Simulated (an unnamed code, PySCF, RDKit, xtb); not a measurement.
**C2H3Au: a search for the lowest isomer**

Only the formula C2H3Au is given. Aim: find the structure of lowest free energy at 1000 K, then its properties.

The funnel: GFN2-xTB relaxations, single points with a density functional, relaxations at PBE0-D3(BJ)/def2-SVP, harmonic vibrations, and a last energy at a higher level. All values are calculated.

6 further runs of the same task are left out: 6 set aside as unsound or not needed.

### 1 Candidates

A program enumerates the bonding patterns with one Lewis structure each (two rings at most, one unusual centre or charged pair), with their diastereomers. O–O, O–halogen and N–halogen bonds and N–N–N chains are not drawn. That gives 6 candidates.

| label | SMILES | spin |
| --- | --- | --- |
| c363 | [CH+]1[CH2][Au-]1 | singlet |
| c501 | C[C][Au] | singlet |
| c620 | C[C][Au] | triplet |
| c742 | [CH][CH2][Au] | singlet |
| c851 | [CH][CH2][Au] | triplet |
| c866 | C=[CH][Au] | singlet |

Candidates are built by distance geometry, with a force field where one applies, in up to four conformers (letters a to d). 6 starts with atoms placed at random are added, to find patterns that the rules miss.

Q: Predict the outcome of this search (final energies at CCSD(T)/def2-TZVPP).

| quantity | value |
| --- | --- |
| lowest structure found | C=[CH][Au], singlet, Cs |
| next finalist | [CH]1[CH][AuH]1 ‡, singlet, 10.2 kcal/mol higher in G |
| share at equilibrium, among the finalists | 99.4 % |
| harmonic wavenumbers, lowest and highest (PBE0-D3(BJ)/def2-SVP) | 284 and 3252 cm⁻¹ |
| rotational constants, same geometry | 1.831, 0.1094, 0.1032 cm⁻¹ |
| dipole moment (PBE0/def2-TZVPD) | 0.67 D |
| HOMO energy (PBE0/def2-TZVPD) | -7.10 eV |
| LUMO energy (PBE0/def2-TZVPD) | -2.19 eV |
| HOMO–LUMO gap (PBE0/def2-TZVPD) | 4.91 eV |
| lowest excitation (TD-CAM-B3LYP/def2-SVPD) | 3.42 eV (f = 0.095) |
| lowest triplet excitation, same level, Tamm-Dancoff | 2.72 eV |
| vertical ionisation energy | 9.31 eV |
| vertical electron affinity | 0.51 eV |
| vertical triplet less singlet | +2.87 eV |

The lowest structure found is `C=[CH][Au]`. The margin of 10.2 kcal/mol over the next finalist is beyond the usual error of the last level; it says nothing of structures that weren't ranked. GFN2-xTB, r2SCAN-D4/def2-SVP, PBE0-D3(BJ)/def2-SVP, HF/def2-TZVPP and MP2/def2-TZVPP already put its bonding pattern lowest among the structures in one piece. A large T1 diagnostic among the finalists warns that one reference determinant may not suffice. It concerns: the winner; the finalist [CH2][C][AuH] ‡ (singlet). Spin-orbit coupling, which matters for elements this heavy, is left out. The search is not exhaustive (a finite list of starts, one conformer a finalist), so a lower isomer can't be ruled out. Patterns outside the rules of the enumeration were met only by chance. The lowest isomer need not be the one that is made and kept in a bottle, which depends on barriers.

‡ marks the bonded skeleton alone, with all bonds drawn single: no Lewis structure was assigned that passes a check against the bond lengths.

One program was a development build of the unnamed code.
